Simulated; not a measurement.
# Zn3Br2: one candidate structure, part 3 of 3

Aim: relax Zn3Br2 from this start, anti-tetradymite type (R-3m, No. 166), and see where it ends.

DFT PBE, scalar-relativistic, plane waves, PAW. Earlier steps stand in the parts before.

## (4) Relaxing cell and atoms

input.yaml

```yaml
crystal:
  lattice:
    - [1.992005436, 1.1500848747, 9.3124257772]
    - [-1.992005436, 1.1500848747, 9.3124257772]
    - [0.0, -2.3001697494, 9.3124257772]
  atoms:
    - { symbol: Zn, position: [0.0, 0.0, 0.0] }
    - { symbol: Zn, position: [0.1840753779, 0.1840753779, 0.1840753779] }
    - { symbol: Zn, position: [0.8159246221, 0.8159246221, 0.8159246221] }
    - { symbol: Br, position: [0.3859279093, 0.3859279093, 0.3859279093] }
    - { symbol: Br, position: [0.6140720907, 0.6140720907, 0.6140720907] }
basis:
  ecutwfc: 420
kpoints:
  mp_grid: { grid: [12, 12, 12] }
hamiltonian:
  xc: pbe
scf:
  occupations: { method: gaussian, width: 0.1 }
output:
  forces: true
  stress: true
  eigenvalues: true
relax:
  adjacent_minimum: "off"
  f_tol: 0.01
  max_steps: 80
  cell: { stress_tol: 0.05 }
```

Command:

```bash
> dft run input.yaml --threads 1 --pin off --max-ram 2560MiB --backend cpu --events-out ev --progress --plain --runs-dir out
```

The program printed:

```text
Warning: RAYON_NUM_THREADS=1 ignored (pool sized by the plan → 1); use --threads N
basis.fft_grid_basis auto: the FFT boxes are laid along the combinations [[1, 0, -1], [0, 1, -1], [0, 0, 1]] of the cell's own vectors, 3.984, 3.984 and 9.592 Å long. The dense box has 27×27×72 points. Along the cell's own vectors, as sized, it would have 72×72×72, 7.11 times as many. Of the 12 symmetry operations that the crystal satisfies within crystal.symmetry.tolerance (time reversal apart; of a slab, those that keep its plane) the dense box along the cell's own vectors carries 12, and the one as laid loses 8 of those. basis.fft_grid_basis: typed keeps the cell's own vectors: state it where this run's energies or levels are differenced outside the engine with another run's, or held beside a run that keeps those vectors.
Engine: dft, x86_64-unknown-linux-gnu
Pseudopotentials: kind: paw
Pseudopotential: Zn, paw, valence charge 12, recommended cutoff 420 eV (normal), Zn.paw
Pseudopotential: Br, paw, valence charge 7, recommended cutoff 420 eV (normal), Br.paw
Functional definition: PBE
  parameter kappa = 0.804
  parameter beta = 0.06672455060314922
  exchange = pbe_x(kappa = kappa, mu = beta*pi^2/3)
  correlation = pbe_c(beta = beta)
Crystal: 5 atoms, lattice volume = 128.007 Å³
Basis set: ecut = 420 eV, 2509 PW (Γ), FFT grids on a1−a3, a2−a3, a3, exchange–correlation on 54×54×144 points (8 copies of the dense FFT grid, shifted against one another)
Bands: 30, of which v1, the nominal top of the filled ones, is band 25 counted from 1 (24 counted from 0)
Symmetry: 12 space group operations
Space group: R-3m (ITA 166), of the structure as read, at distance tolerance 5.0e-5 Å
k-points: 189 of 1728
Non-local potential: Zn, projectors of the file, l = 0: 2, l = 1: 2, l = 2: 3, l = 3: 1
Non-local potential: Br, projectors of the file, l = 0: 2, l = 1: 2, l = 2: 2
PAW form: soft (Blöchl's): semilocal exchange-correlation on the pseudo side does not see the compensation charge
PAW one-centre angular grid: Zn, 590 points (default); XC on 64 Gauss nodes
PAW one-centre angular grid: Br, 110 points (default); XC on 64 Gauss nodes
Initial density: superposition of atomic densities (neutral atoms: chi_scale 0, normalization atom), corrected by the library's trained network
Initial wavefunctions: pseudopotential atomic-orbital guess
Functional: x = pbe(κ = 0.804, μ = 0.2195149727645171), c = pbe(β = 0.06672455060314922)
SCF iter   1: F=—  HF=-15524.263706 eV  |F-HF|=—  |Δ(HF+E_count)|=         —  Δρ=2.03e-3  dr2=1.32e-2  ethr=1.77e-3  ⟨swp⟩=8.5  Hψ=28984  notcnv=0
preconditioner: auto → LDOS  [metal: Δε(μ)=0.007 eV  Ē_g=9.547 eV  σ=0.100 eV  W_gap=0.04  n_scr=30 (ndim 8)  ℏωp=23.2 eV  f_vac=0.017  D(μ)=2.70/eV (n_scr^D=16)  β→1.0]
SCF iter   2: F=—  HF=-15524.261870 eV  |F-HF|=—  |Δ(HF+E_count)|=   1.84e-3  Δρ=1.53e-3  dr2=6.27e-3  ethr=2.64e-5  ⟨swp⟩=2.0  Hψ=11699  notcnv=0
SCF iter   3: F=—  HF=-15524.261208 eV  |F-HF|=—  |Δ(HF+E_count)|=   6.62e-4  Δρ=1.11e-3  dr2=1.79e-3  ethr=1.25e-5  ⟨swp⟩=2.0  Hψ=9856  notcnv=0
SCF iter   4: F=—  HF=-15524.260713 eV  |F-HF|=—  |Δ(HF+E_count)|=   4.95e-4  Δρ=4.39e-4  dr2=3.09e-4  ethr=3.58e-6  ⟨swp⟩=2.1  Hψ=9724  notcnv=0
SCF iter   5: F=—  HF=-15524.260603 eV  |F-HF|=—  |Δ(HF+E_count)|=   1.10e-4  Δρ=1.18e-4  dr2=3.22e-5  ethr=6.19e-7  ⟨swp⟩=2.0  Hψ=11246  notcnv=0
SCF iter   6: F=—  HF=-15524.260580 eV  |F-HF|=—  |Δ(HF+E_count)|=   2.33e-5  Δρ=4.50e-5  dr2=2.55e-6  ethr=6.45e-8  ⟨swp⟩=2.9  Hψ=10171  notcnv=0
SCF iter   7: F=—  HF=-15524.260580 eV  |F-HF|=—  |Δ(HF+E_count)|=   2.30e-7  Δρ=2.16e-5  dr2=4.73e-7  ethr=5.11e-9  ⟨swp⟩=2.0  Hψ=9946  notcnv=0
SCF iter   8: F=-15524.260580 eV  HF=-15524.260580 eV  |F-HF|=4.89e-10  |Δ(HF+E_count)|=   1.35e-7  Δρ=3.54e-6  dr2=2.06e-8  ethr=2.00e-10  ⟨swp⟩=7.7  Hψ=30449  notcnv=0
SCF 1 converged in 8 iterations: F = -15524.260580 eV  dr2 = 2.06e-8
relax step   1: F+E_penalty+E_count = -15524.26057965 eV  Δ(F+E_penalty+E_count) = +0.000e0 eV  max|allowed force component| = 5.169e-2 eV/Å  Δτ_max = 0.0000 Å  P = +0.057 GPa  Ω = 128.007 Å³  (8 SCF iters, dr2 threshold 1.00e-7 eV, accepted)
Crystal: 5 atoms, lattice volume = 127.060 Å³
Initial density: handed on by an earlier stage of this run
Initial wavefunctions: those handed on with the density
iter 1 solved again at ethr=3.59e-5 eV; its pass at ethr=3.10e-3 eV (dr2=1.80e-2 eV) is discarded
SCF iter   1: F=—  HF=-15524.266257 eV  |F-HF|=—  |Δ(HF+E_count)|=         —  Δρ=1.29e-3  dr2=1.84e-2  ethr=3.59e-5  ⟨swp⟩=2.9  Hψ=28437  notcnv=0
preconditioner: auto → LDOS  [metal: Δε(μ)=0.009 eV  Ē_g=9.547 eV  σ=0.100 eV  W_gap=0.05  n_scr=30 (ndim 8)  ℏωp=23.3 eV  f_vac=0.013  D(μ)=2.70/eV (n_scr^D=16)  β→1.0]
SCF iter   2: F=—  HF=-15524.264252 eV  |F-HF|=—  |Δ(HF+E_count)|=   2.00e-3  Δρ=9.42e-4  dr2=1.51e-3  ethr=3.59e-5  ⟨swp⟩=2.0  Hψ=7074  notcnv=0
SCF iter   3: F=—  HF=-15524.263868 eV  |F-HF|=—  |Δ(HF+E_count)|=   3.85e-4  Δρ=3.84e-4  dr2=9.09e-4  ethr=3.02e-6  ⟨swp⟩=2.0  Hψ=10418  notcnv=0
SCF iter   4: F=—  HF=-15524.263760 eV  |F-HF|=—  |Δ(HF+E_count)|=   1.08e-4  Δρ=2.93e-4  dr2=2.37e-4  ethr=1.82e-6  ⟨swp⟩=2.9  Hψ=9900  notcnv=0
SCF iter   5: F=—  HF=-15524.263706 eV  |F-HF|=—  |Δ(HF+E_count)|=   5.42e-5  Δρ=4.31e-5  dr2=1.50e-5  ethr=4.74e-7  ⟨swp⟩=2.0  Hψ=9780  notcnv=0
SCF iter   6: F=—  HF=-15524.263686 eV  |F-HF|=—  |Δ(HF+E_count)|=   1.97e-5  Δρ=1.13e-5  dr2=3.46e-7  ethr=3.01e-8  ⟨swp⟩=2.3  Hψ=9506  notcnv=0
SCF iter   7: F=-15524.263686 eV  HF=-15524.263686 eV  |F-HF|=4.52e-8  |Δ(HF+E_count)|=   3.37e-8  Δρ=7.08e-6  dr2=3.93e-8  ethr=3.34e-10  ⟨swp⟩=6.5  Hψ=27897  notcnv=0
SCF 2 converged in 7 iterations: F = -15524.263686 eV  dr2 = 3.93e-8
relax step   2: F+E_penalty+E_count = -15524.26368631 eV  Δ(F+E_penalty+E_count) = -3.107e-3 eV  max|allowed force component| = 1.391e-2 eV/Å  Δτ_max = 0.0295 Å  P = -0.039 GPa  Ω = 127.060 Å³  energy of the carried Pulay correction = +2.514e-4 eV  (7 SCF iters, dr2 threshold 1.67e-7 eV, accepted)
Crystal: 5 atoms, lattice volume = 123.414 Å³
Basis set: ecut = 420 eV, 2447 PW (Γ), FFT grids on a1−a3, a2−a3, a3, exchange–correlation on 54×54×144 points (8 copies of the dense FFT grid, shifted against one another)
iter 1 solved again at ethr=2.11e-4 eV; its pass at ethr=3.10e-3 eV (dr2=1.06e-1 eV) is discarded
SCF iter   1: F=—  HF=-15524.284266 eV  |F-HF|=—  |Δ(HF+E_count)|=         —  Δρ=3.43e-3  dr2=1.05e-1  ethr=2.11e-4  ⟨swp⟩=1.2  Hψ=34531  notcnv=0
preconditioner: auto → Kerker (q_TF=auto, 2.347 Å⁻¹)  [metal: Δε(μ)=0.013 eV  Ē_g=9.581 eV  σ=0.100 eV  W_gap=0.07  n_scr=30 (ndim 8)  ℏωp=23.6 eV  f_vac=0.007  D(μ)=2.84/eV (n_scr^D=16)]
SCF iter   2: F=—  HF=-15524.274793 eV  |F-HF|=—  |Δ(HF+E_count)|=   9.47e-3  Δρ=2.01e-3  dr2=3.91e-2  ethr=2.11e-4  ⟨swp⟩=1.0  Hψ=5670  notcnv=0
SCF iter   3: F=—  HF=-15524.271525 eV  |F-HF|=—  |Δ(HF+E_count)|=   3.27e-3  Δρ=1.70e-3  dr2=5.56e-3  ethr=7.81e-5  ⟨swp⟩=2.0  Hψ=9664  notcnv=0
SCF iter   4: F=—  HF=-15524.269557 eV  |F-HF|=—  |Δ(HF+E_count)|=   1.97e-3  Δρ=4.97e-4  dr2=5.20e-4  ethr=1.11e-5  ⟨swp⟩=2.0  Hψ=9866  notcnv=0
SCF iter   5: F=—  HF=-15524.269622 eV  |F-HF|=—  |Δ(HF+E_count)|=   6.46e-5  Δρ=2.86e-4  dr2=3.30e-4  ethr=1.04e-6  ⟨swp⟩=2.0  Hψ=10263  notcnv=0
SCF iter   6: F=—  HF=-15524.269585 eV  |F-HF|=—  |Δ(HF+E_count)|=   3.65e-5  Δρ=2.10e-4  dr2=6.17e-5  ethr=6.60e-7  ⟨swp⟩=2.2  Hψ=8409  notcnv=0
SCF iter   7: F=—  HF=-15524.269560 eV  |F-HF|=—  |Δ(HF+E_count)|=   2.56e-5  Δρ=8.30e-5  dr2=1.08e-5  ethr=1.23e-7  ⟨swp⟩=2.0  Hψ=9674  notcnv=0
SCF iter   8: F=—  HF=-15524.269567 eV  |F-HF|=—  |Δ(HF+E_count)|=   6.77e-6  Δρ=1.82e-5  dr2=6.74e-7  ethr=2.15e-8  ⟨swp⟩=2.0  Hψ=10349  notcnv=0
SCF iter   9: F=-15524.269567 eV  HF=-15524.269567 eV  |F-HF|=8.17e-8  |Δ(HF+E_count)|=   5.20e-7  Δρ=6.64e-6  dr2=9.37e-8  ethr=4.95e-10  ⟨swp⟩=8.3  Hψ=32261  notcnv=0
SCF 3 converged in 9 iterations: F = -15524.269567 eV  dr2 = 9.37e-8
relax step   3: F+E_penalty+E_count = -15524.26956724 eV  Δ(F+E_penalty+E_count) = -5.881e-3 eV  max|allowed force component| = 5.977e-2 eV/Å  Δτ_max = 0.0854 Å  P = +0.019 GPa  Ω = 123.414 Å³  energy of the carried Pulay correction = +1.238e-3 eV  (9 SCF iters, dr2 threshold 2.47e-7 eV, accepted)
[... 12 lines left out ...]
relax step   4: F+E_penalty+E_count = -15524.27106344 eV  Δ(F+E_penalty+E_count) = -1.496e-3 eV  max|allowed force component| = 3.420e-2 eV/Å  Δτ_max = 0.0151 Å  P = +0.003 GPa  Ω = 124.018 Å³  energy of the carried Pulay correction = +1.072e-3 eV  (8 SCF iters, dr2 threshold 2.23e-7 eV, accepted)
[... 13 lines left out ...]
relax step   5: F+E_penalty+E_count = -15524.27216818 eV  Δ(F+E_penalty+E_count) = -1.105e-3 eV  max|allowed force component| = 1.597e-2 eV/Å  Δτ_max = 0.0220 Å  P = -0.110 GPa  Ω = 125.313 Å³  energy of the carried Pulay correction = +7.204e-4 eV  (8 SCF iters, dr2 threshold 1.01e-7 eV, accepted)
[... 13 lines left out ...]
relax step   6: F+E_penalty+E_count = -15524.27245709 eV  Δ(F+E_penalty+E_count) = -2.889e-4 eV  max|allowed force component| = 1.507e-3 eV/Å  Δτ_max = 0.0103 Å  P = +0.002 GPa  Ω = 125.224 Å³  energy of the carried Pulay correction = +7.444e-4 eV  (9 SCF iters, dr2 threshold 3.45e-8 eV, accepted)
Basis set: ecut = 420 eV, 2459 PW (Γ), FFT grids on a1−a3, a2−a3, a3, exchange–correlation on 54×54×128 points (8 copies of the dense FFT grid, shifted against one another)
Initial wavefunctions: pseudopotential atomic-orbital guess (no wavefunctions were taken with the density)
iter 1 solved again at ethr=1.31e-6 eV; its pass at ethr=3.10e-3 eV (dr2=6.53e-4 eV) is discarded
SCF iter   1: F=—  HF=-15524.270203 eV  |F-HF|=—  |Δ(HF+E_count)|=         —  Δρ=2.63e-4  dr2=2.63e-6  ethr=1.31e-6  ⟨swp⟩=3.1  Hψ=42798  notcnv=0
eigensolver tolerance schedule: the retry pair's looser diagonalisation over-reported the residual by 247.54 of it (diagonalisation noise at 0.12 of the residual, at the tolerance the schedule requests for it); recorded, not acted on — ethr = c·dr2/N_el stays at c = 1.0e-1
preconditioner: auto → Kerker (q_TF=auto, 2.341 Å⁻¹)  [metal: Δε(μ)=0.017 eV  Ē_g=9.534 eV  σ=0.100 eV  W_gap=0.09  n_scr=30 (ndim 8)  ℏωp=23.5 eV  f_vac=0.009  D(μ)=2.36/eV (n_scr^D=10)]
SCF iter   2: F=—  HF=-15524.271381 eV  |F-HF|=—  |Δ(HF+E_count)|=   1.18e-3  Δρ=1.41e-4  dr2=1.96e-6  ethr=5.25e-9  ⟨swp⟩=2.5  Hψ=10944  notcnv=0
SCF iter   3: F=—  HF=-15524.271717 eV  |F-HF|=—  |Δ(HF+E_count)|=   3.36e-4  Δρ=5.29e-5  dr2=1.24e-7  ethr=3.91e-9  ⟨swp⟩=2.0  Hψ=9605  notcnv=0
SCF iter   4: F=—  HF=-15524.271779 eV  |F-HF|=—  |Δ(HF+E_count)|=   6.17e-5  Δρ=2.73e-6  dr2=1.10e-8  ethr=2.48e-10  ⟨swp⟩=2.1  Hψ=10273  notcnv=0
SCF iter   5: F=—  HF=-15524.271779 eV  |F-HF|=—  |Δ(HF+E_count)|=   3.88e-8  Δρ=1.72e-6  dr2=2.70e-9  ethr=2.19e-11  ⟨swp⟩=2.9  Hψ=10352  notcnv=0
SCF iter   6: F=—  HF=-15524.271779 eV  |F-HF|=—  |Δ(HF+E_count)|=   4.84e-9  Δρ=1.33e-6  dr2=1.16e-9  ethr=5.40e-12  ⟨swp⟩=2.0  Hψ=9948  notcnv=0
SCF iter   7: F=—  HF=-15524.271779 eV  |F-HF|=—  |Δ(HF+E_count)|=   6.89e-9  Δρ=6.02e-7  dr2=2.66e-10  ethr=2.32e-12  ⟨swp⟩=2.0  Hψ=9941  notcnv=0
SCF iter   8: F=—  HF=-15524.271779 eV  |F-HF|=—  |Δ(HF+E_count)|=   6.03e-9  Δρ=1.40e-7  dr2=5.93e-11  ethr=1.00e-12  ⟨swp⟩=2.4  Hψ=9622  notcnv=0
SCF iter   9: F=-15524.271779 eV  HF=-15524.271779 eV  |F-HF|=0.00e0  |Δ(HF+E_count)|=  7.82e-11  Δρ=3.43e-8  dr2=6.23e-12  ethr=1.00e-12  ⟨swp⟩=4.0  Hψ=20480  notcnv=0
SCF 7 converged in 9 iterations: F = -15524.271779 eV  dr2 = 6.23e-12
relax step   7: F+E_penalty+E_count = -15524.27177874 eV  Δ(F+E_penalty+E_count) = +6.783e-4 eV  max|allowed force component| = 1.442e-3 eV/Å  Δτ_max = 0.0000 Å  P = +0.000 GPa  Ω = 125.224 Å³  stress off target by 2.39e-3 GPa  SCF on the basis re-selected at this cell (its energy is not comparable with the rows above)  (9 SCF iters)
basis re-selected at this cell: Δ(F+E_penalty+E_count) = +6.783e-4 eV, ΔP = -0.002 GPa vs the last step (what re-selecting the basis moved, of the pressure what is left beyond the Pulay correction that the steps carried, after the strain that the cell walked since its last selection, with what the two solves' SCF thresholds leave and, on support functions, any second-order correction that the steps lacked; it is no measure of the basis error at this ecutwfc). The dense FFT grid was sized anew with the basis: this SCF ran on 27×27×64 points, the steps before it on 27×27×72, so part of this shift can come from that change (see relax.cell in the input reference). This SCF's stress stands 2.39e-3 GPa from its target on what of the cell is left free (relax.cell.stress_tol is 5.00e-2 GPa) and its largest allowed force component is 1.44e-3 eV/Å (relax.f_tol is 1.00e-2 eV/Å): within both
SCF converged after 9 iterations
Free energy (F): -15524.271779 eV
Harris-Foulkes:  -15524.271779 eV  (|F-HF|=0.00e0)
Internal energy: -15524.259971 eV  (E = F + TS)
E sigma→0 (E₀):  -15524.265875 eV
Entropy (-TS):   -0.011808 eV (-2.362 meV/atom)
Fermi energy:    6.185550 eV
--- Per-component energies (eV) ---
  E_band       = -50.489982
  E_kinetic    = 654.472293
  E_local      = -6490.960837  (includes V_loc(G=0)·N_el)
  E_nonlocal   = 1980.626797
  E_hartree    = 2686.511908
  E_xc         = -935.913239
  E_vxc        = -356.495537  (∫ρ·V_xc dr)
  E_paw        = -9975.170042  (= ΣΔE_a)
  E_vpaw       = -1211.155411  (= ΣTr[D̂ρ^β])
  E_aug_tail   = -0.001102  (compensation charges beyond the density's cutoff)
  E_ewald      = -3443.825748
  E_smearing   = -0.011808  (= −TS)
  E_closure    = 0.000000  (closes the sum)
  Σ components = -15524.271779   (vs F -15524.271779, Δ=0.00e0)
--- Forces (eV/Å), atoms counted from 1 ---
  atom   1  Zn    -0.00000000    -0.00000000     0.00000000
  atom   2  Zn     0.00000000    -0.00000000    -0.00084172
  atom   3  Zn    -0.00000000     0.00000000     0.00084172
  atom   4  Br     0.00000000    -0.00000000    -0.00144181
  atom   5  Br    -0.00000000     0.00000000     0.00144181
  max |Σ_I F_I| component: 9.25e-18 eV/Å
--- Stress (GPa, compression-positive) ---
       -0.001147       0.000000       0.000000
        0.000000      -0.001147      -0.000000
        0.000000      -0.000000       0.002393
  P = ⅓ Tr σ = 0.0000 GPa (0.000 kbar)
--- Band table (eV; the first three rows and the last of 189) ---
  k-point 0: bands = ["-10.5544", "-10.0798", "-1.9581", "-1.9581", "-1.9340", "-1.7509", "-1.7509", "-1.5406", "-1.5406", "-1.4592", "-1.4142", "-1.4142", "-1.1675", "-0.7836", "-0.7836", "-0.7622", "-0.7622", "-0.7366", "0.8059", "1.9490", "2.6324", "2.6324", "2.7944", "2.7944", "6.2136", "6.6535", "8.9179", "10.3560", "10.3560", "10.5027"]
  k-point 1: bands = ["-10.5291", "-10.0703", "-1.9540", "-1.9528", "-1.9150", "-1.7545", "-1.7515", "-1.5507", "-1.5472", "-1.4481", "-1.3933", "-1.3899", "-1.1624", "-0.8151", "-0.8134", "-0.7419", "-0.7382", "-0.7007", "0.7408", "1.9630", "2.4355", "2.5127", "2.7193", "2.8384", "6.3346", "6.7785", "9.0161", "9.5580", "10.0233", "10.1862"]
  k-point 2: bands = ["-10.4576", "-10.0451", "-1.9407", "-1.9397", "-1.8697", "-1.7659", "-1.7510", "-1.5690", "-1.5559", "-1.4218", "-1.3445", "-1.3438", "-1.1453", "-0.8557", "-0.8512", "-0.7369", "-0.7122", "-0.5699", "0.5340", "1.8141", "2.2339", "2.2926", "2.5453", "2.8571", "6.4084", "7.0690", "8.1973", "9.2595", "9.5237", "10.0788"]
  k-point 188: bands = ["-10.5511", "-10.0843", "-1.9578", "-1.9578", "-1.8909", "-1.7510", "-1.7510", "-1.5414", "-1.5414", "-1.4410", "-1.4141", "-1.4141", "-1.1682", "-0.7832", "-0.7832", "-0.7622", "-0.7622", "-0.4729", "-0.0441", "2.6336", "2.6336", "2.7933", "2.7933", "3.0306", "4.7917", "8.0881", "8.2155", "10.0440", "10.0440", "11.0233"]
--- Relaxed structure (6 steps of the walk, 6 accepted, 1 SCFs on fresh bases) ---
  F+E_penalty+E_count = -15524.27177874 eV   max|allowed force component| = 1.442e-3 eV/Å   (the final SCF, on the basis selected at the relaxed cell)
  cell:  # Å, volume = 125.2242 Å³
    - [2.0180398568418725, 1.165115854583049, 8.8764288192442]
    - [-2.0180398568418725, 1.165115854583049, 8.8764288192442]
    - [-5.5181134900894176e-33, -2.330231709166098, 8.8764288192442]
  atoms:
    - { symbol: Zn, position: [-3.725610313531522e-20, -3.725610313532189e-20, -3.725610313531841e-20] }
    - { symbol: Zn, position: [0.18301612185511715, 0.18301612185511715, 0.18301612185511715] }
    - { symbol: Zn, position: [0.8169838781448828, 0.8169838781448828, 0.8169838781448828] }
    - { symbol: Br, position: [0.3888060196504741, 0.3888060196504741, 0.3888060196504741] }
    - { symbol: Br, position: [0.6111939803495258, 0.6111939803495258, 0.6111939803495258] }
```

Wall time 6.6 min (1 thread of Intel Xeon Platinum 8259CL at 2.50GHz (Skylake/Cascade Lake), shared host); peak memory 0.84 GiB.

The steps of the relaxation:

```csv
step,energy from step 1 (eV/cell),largest force component (eV/Å),pressure (GPa),volume (Å³)
1,0.0000,0.0517,0.06,128.01
2,-0.0031,0.0139,-0.04,127.06
3,-0.0090,0.0598,0.02,123.41
4,-0.0105,0.0342,0.00,124.02
5,-0.0116,0.0160,-0.11,125.31
6,-0.0119,0.0015,0.00,125.22
7,-0.0112,0.0014,0.00,125.22
```

Step 1 is the start. Step 7 repeats the geometry before it on a plane-wave basis chosen anew for that cell, so its energy need not be comparable with the rows above.

Lengths and angles in the start's conventional setting:

|  | before | after | change |
| --- | --- | --- | --- |
| a (Å) | 3.984 | 4.036 | +1.3 % |
| b (Å) | 3.984 | 4.036 | +1.3 % |
| c (Å) | 27.937 | 26.629 | -4.7 % |
| volume (Å³/atom) | 25.60 | 25.04 | -2.2 % |
| shortest distance (Å) | 2.497 | 2.488 | -0.4 % |
| space group (0.01 Å) | R-3m | R-3m | same |

Forces and stress were held to the start's 12 operations: a distortion of lower symmetry was not tested.

## (5) Changed: eigensolver.kind davidson

input.yaml

```yaml
crystal:
  lattice:
    - [2.0180398568, 1.1651158546, 8.8764288192]
    - [-2.0180398568, 1.1651158546, 8.8764288192]
    - [0.0, -2.3302317092, 8.8764288192]
  atoms:
    - { symbol: Zn, position: [0.0, 0.0, 0.0] }
    - { symbol: Zn, position: [0.1830161219, 0.1830161219, 0.1830161219] }
    - { symbol: Zn, position: [0.8169838781, 0.8169838781, 0.8169838781] }
    - { symbol: Br, position: [0.3888060197, 0.3888060197, 0.3888060197] }
    - { symbol: Br, position: [0.6111939803, 0.6111939803, 0.6111939803] }
basis:
  ecutwfc: 420
kpoints:
  mp_grid: { grid: [12, 12, 12] }
hamiltonian:
  xc: pbe
scf:
  occupations: { method: gaussian, width: 0.1 }
  eigensolver: { kind: davidson }
output:
  forces: true
  eigenvalues: true
  stress: true
```

Command:

```bash
> dft run input.yaml --threads 1 --pin off --max-ram 2560MiB --backend cpu --events-out ev --progress --plain --runs-dir out
```

The program printed, shortened:

```text
Warning: RAYON_NUM_THREADS=1 ignored (pool sized by the plan → 1); use --threads N
[...]
[... 4 set-up lines as earlier in the session ...]
[...]
Crystal: 5 atoms, lattice volume = 125.224 Å³
[...]
  atom   2  Zn     0.00000000    -0.00000000    -0.00082716
  atom   3  Zn    -0.00000000     0.00000000     0.00082716
  atom   4  Br     0.00000000    -0.00000000    -0.00138110
  atom   5  Br     0.00000000     0.00000000     0.00138110
[...]
--- Stress (GPa, compression-positive) ---
       -0.001066       0.000000       0.000000
        0.000000      -0.001066      -0.000000
        0.000000      -0.000000       0.002456
  P = ⅓ Tr σ = 0.0001 GPa (0.001 kbar)
--- Band table (eV; the first three rows and the last of 189) ---
[...]
```

Run time: 74 s. Hardware: 1 thread of Intel Xeon Platinum 8259CL at 2.50GHz (Skylake/Cascade Lake), shared host; peak memory 0.68 GiB.

```tsv
run	ending	energy change	pressure (GPa)	gap (eV)	force (eV/Å)	cycles	time
step 4	converged	0	0.0	0.00	0.00	-	6.6 min
variant	converged	0.0 meV/atom	0.0	0.00	0.00	9	74 s
```

With the changed solver the energy agrees within 0.5 meV/atom.

## (6) Results

The summary covers parts 1 to 3. Changes of volume or cell count from the first structure of part 1.

Formation energies count from the elements, computed with the same settings in runs not shown here.

```
                          quantity                                                                        value
               cell (conventional)  a = 4.036 Å, b = 4.036 Å, c = 26.629 Å, α = 90.00°, β = 90.00°, γ = 120.00°
                       space group                                                               R-3m (No. 166)
                            volume                                                                25.04 Å³/atom
                   gap on the mesh                                                                 none (metal)
formation energy from the elements                                                               -0.162 eV/atom
```

**Reading.** The space group stayed R-3m, and from the first guess the volume went from 20.59 to 25.04 Å³/atom. With -0.16 eV/atom it lies under the elements, which doesn't yet make it stable against other compounds of them. Spin polarisation is off in the runs that give these values; a magnetic solution could lie lower.
